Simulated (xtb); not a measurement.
# B2H2Cl2F2 (SMILES Cl[BH-]1[F+][BH-](Cl)[F+]1), step by step

Wanted: an optimisation with harmonic vibrations (singlet B2H2Cl2F2, GFN1-xTB), then a single-point energy (doublet [B2H2Cl2F2]+, GFN1-xTB), then an optimisation with harmonic vibrations (doublet [B2H2Cl2F2]+, GFN1-xTB), then the energy (singlet B2H2Cl2F2, GFN1-xTB), then ionisation and attachment energies (singlet B2H2Cl2F2, GFN1-xTB) of B2Cl2F2H2. 

The calculation is run with xtb 6.7.1 later snapshot.

1 further run of the same task is left out (it didn't finish).

### Step 1. The molecule

B2H2Cl2F2: 8 atoms, total charge 0, spin state singlet. SMILES: `Cl[BH-]1[F+][BH-](Cl)[F+]1`. Geometry: relaxed at GFN2-xTB. The run starts from this shape.

Bond lengths: Cl1–B2 1.741 Å, B2–F3 1.535 Å, F3–B4 1.544 Å, B4–Cl5 1.738 Å, B2–F6 1.543 Å, B4–F6 1.541 Å, B2–H7 1.174 Å, B4–H8 1.173 Å. Some angles: Cl1–B2–F3 111.6°, Cl1–B2–F6 111.5°, F3–B2–F6 85.6°, B2–F3–B4 94.6°, F3–B4–Cl5 111.5°, F3–B4–F6 85.4°, Cl5–B4–F6 111.6°, B2–F6–B4 94.4°, Cl1–B2–H7 120.9°, F3–B2–H7 111.1°.

### Step 2. An optimisation with harmonic vibrations at GFN1-xTB (ALPB nitromethane) (run 1)

The input, input.xyz:

```xyz
8
B2Cl2F2H2
Cl     0.683180    -1.882410     1.504540
B      0.867210    -0.404820     0.601960
F      0.326930    -0.546220    -0.828230
B     -0.867810     0.405940    -0.604030
Cl    -0.686380     1.880640    -1.506580
F     -0.324720     0.548790     0.830690
H      1.881070     0.186100     0.613720
H     -1.879490    -0.188030    -0.612070
```

Launch:

```sh
xtb input.xyz --gfn 1 --alpb nitromethane --ohess tight | tee run.log
```

The program printed:

```text
* xtb version 6.7.1
[...]
      * Solvation model:               ALPB
        Solvent                        nitromethane
[...]
        Solvent mass                       6.1040E+01 g/mol
[...]
          :  # basis functions                  40          :
[...]
          :  # electrons                        36          :
[...]
          :  Hamiltonian                  GFN1-xTB          :
[...]
          :  net charge                          0          :
          :  unpaired electrons                  0          :
[...]
   *** convergence criteria satisfied after 10 iterations ***
[...]
   *** GEOMETRY OPTIMIZATION CONVERGED AFTER 7 ITERATIONS ***
[...]
   *** convergence criteria satisfied after 3 iterations ***
[...]
         ::                     SUMMARY                     ::
         :::::::::::::::::::::::::::::::::::::::::::::::::::::
         :: total energy             -22.789640834005 Eh    ::
         :: w/o Gsasa/hb/shift       -22.786217096118 Eh    ::
         :: gradient norm              0.000235119529 Eh/a0 ::
         :: HOMO-LUMO gap              8.140908700576 eV    ::
         ::.................................................::
         :: SCC energy               -22.849897837257 Eh    ::
         :: -> electrostatic           0.041119666400 Eh    ::
         :: -> Gsolv                  -0.004717484206 Eh    ::
         ::    -> Gelec               -0.001293746319 Eh    ::
         ::    -> Gsasa               -0.008957748155 Eh    ::
         ::    -> Ghb                 -0.000021826596 Eh    ::
         ::    -> Gshift               0.005555836864 Eh    ::
         :: repulsion energy           0.063096125983 Eh    ::
         :: dispersion energy         -0.002839122731 Eh    ::
         :: halogen bond corr.         0.000000000000 Eh    ::
[...]
        18        2.0000           -0.4687581             -12.7556 (HOMO)
        19                         -0.1695852              -4.6146 (LUMO)
[...]
 projected vibrational frequencies (cm⁻¹)
eigval :       -0.00    -0.00     0.00     0.00     0.00     0.00
eigval :       63.41   158.50   220.50   247.96   323.02   397.84
eigval :      523.69   552.55   590.89   700.60   800.16   801.90
eigval :      898.95   902.70  1000.29  1003.75  2623.77  2630.58
 reduced masses (amu)
    1:     17.55    2:     16.88    3:     18.09    4:     25.27    5:     13.68    6:      7.00
    7:     12.00    8:     13.86    9:     17.92   10:     13.79   11:     13.45   12:     16.58
   13:     10.01   14:     11.24   15:      5.53   16:      9.12   17:      4.69   18:      4.69
[...]
         ::                  THERMODYNAMIC                  ::
         :::::::::::::::::::::::::::::::::::::::::::::::::::::
         :: total free energy         -22.788013838280 Eh   ::
         ::.................................................::
         :: total energy              -22.789640834527 Eh   ::
         :: zero point energy           0.032899123672 Eh   ::
         :: G(RRHO) w/o ZPVE           -0.031272127424 Eh   ::
         :: G(RRHO) contrib.            0.001626996248 Eh   ::
         :::::::::::::::::::::::::::::::::::::::::::::::::::::
[...]
          | TOTAL ENERGY              -22.789640834527 Eh   |
          | TOTAL ENTHALPY            -22.748797221924 Eh   |
          | TOTAL FREE ENERGY         -22.788013838280 Eh   |
          | GRADIENT NORM               0.000235131530 Eh/α |
[...]
```

Standard error:

```text
normal termination of xtb
```

It also wrote vibspectrum:

```text
$vibrational spectrum
#  mode     symmetry     wave number   IR intensity    selection rules
#                         cm**(-1)      (km*mol⁻¹)        IR
     1                      -0.00         0.00000          -
     2                      -0.00         0.00000          -
     3                       0.00         0.00000          -
     4                       0.00         0.00000          -
     5                       0.00         0.00000          -
     6                       0.00         0.00000          -
     7        a             63.41         1.68235         YES
     8        a            158.50         2.47066         YES
     9        a            220.50         0.00006         NO
    10        a            247.96         0.00092         NO
    11        a            323.02         0.00003         NO
    12        a            397.84        46.16448         YES
    13        a            523.69         0.00002         NO
    14        a            552.55      1347.71950         YES
    15        a            590.89       287.12412         YES
    16        a            700.60         0.01108         YES
    17        a            800.16       218.85907         YES
    18        a            801.90         3.77404         YES
    19        a            898.95         0.18803         YES
    20        a            902.70       189.05504         YES
    21        a           1000.29       364.31753         YES
    22        a           1003.75         0.04883         YES
    23        a           2623.77       278.33843         YES
    24        a           2630.58         0.06048         YES
$end
```

It also wrote xtbopt.xyz:

```text
8
 energy: -22.789640834005 gnorm: 0.000235119529 xtb: 6.7.1
Cl           0.64973275390821       -1.89468356764847        1.50067268324648
B            0.86766804792997       -0.40270675535681        0.60275550361675
F            0.33112025519966       -0.55542300500921       -0.84340439602964
B           -0.86785500484607        0.40295322556439       -0.60291937201625
Cl          -0.65026245615489        1.89459693198277       -1.50087959919664
F           -0.33069212063588        0.55566340256127        0.84350320340945
H            1.85850353356987        0.22292631817559        0.58010846997144
H           -1.85822500902323       -0.22333655021718       -0.57983649294921
```

Run time: 0.38 s. Hardware: 1 thread of Arm Neoverse V1, shared host.

### Step 3. The doublet cation: a single-point energy at GFN1-xTB (ALPB nitromethane) (run 2)

The input, detailed.inp:

```
$chrg 1
$spin 1
$end
```

The input, geom.xyz:

```xyz
8

Cl     0.64973700    -1.89468300     1.50067200
B      0.86766800    -0.40270300     0.60275800
F      0.33112600    -0.55542000    -0.84340400
B     -0.86785500     0.40295000    -0.60292200
Cl    -0.65026700     1.89459600    -1.50087900
F     -0.33069800     0.55566000     0.84350300
H      1.85850000     0.22293500     0.58011500
H     -1.85822200    -0.22334500    -0.57984300
```

Launch:

```sh
xtb geom.xyz --gfn1 --input detailed.inp --alpb nitromethane --scc -P 1 > xtb.out
```

The program printed (excerpt; [...] marks lines left out):

```text
* xtb version 6.7.1
[...]
[WARNING] Please study the warnings concerning your input carefully
-1- prog_main_parseArguments: The use of '--gfn1' is discouraged, please use '--gfn 1' next time
########################################################################
[...]
      * Solvation model:               ALPB
        Solvent                        nitromethane
[...]
        Solvent mass                       6.1040E+01 g/mol
[...]
          :  # basis functions                  40          :
[...]
          :  # electrons                        35          :
[...]
          :  Hamiltonian                  GFN1-xTB          :
[...]
          :  net charge                          1          :
          :  unpaired electrons                  1          :
[...]
   *** convergence criteria satisfied after 11 iterations ***
[...]
         ::                     SUMMARY                     ::
         :::::::::::::::::::::::::::::::::::::::::::::::::::::
         :: total energy             -22.299991720975 Eh    ::
         :: w/o Gsasa/hb/shift       -22.296460249446 Eh    ::
         :: gradient norm              0.020408843109 Eh/a0 ::
         :: HOMO-LUMO gap              7.806320582124 eV    ::
         ::.................................................::
         :: SCC energy               -22.360248719626 Eh    ::
         :: -> electrostatic           0.141899443601 Eh    ::
         :: -> Gsolv                  -0.074673653976 Eh    ::
         ::    -> Gelec               -0.071142182447 Eh    ::
         ::    -> Gsasa               -0.008957748796 Eh    ::
         ::    -> Ghb                 -0.000129559597 Eh    ::
         ::    -> Gshift               0.005555836864 Eh    ::
         :: repulsion energy           0.063096121327 Eh    ::
         :: dispersion energy         -0.002839122676 Eh    ::
         :: halogen bond corr.         0.000000000000 Eh    ::
[...]
        18        1.0431           -0.5141449             -13.9906 (HOMO)
        19                         -0.2272679              -6.1843 (LUMO)
[...]
          | TOTAL ENERGY              -22.299991720975 Eh   |
          | GRADIENT NORM               0.020408843109 Eh/α |
          | HOMO-LUMO GAP               7.806320582124 eV   |
           -------------------------------------------------
[...]
```

Standard error:

```text
normal termination of xtb
```

It took 0.026 s on 1 thread of Arm Neoverse V1, shared host.

(Continued in part 2 of 2.)
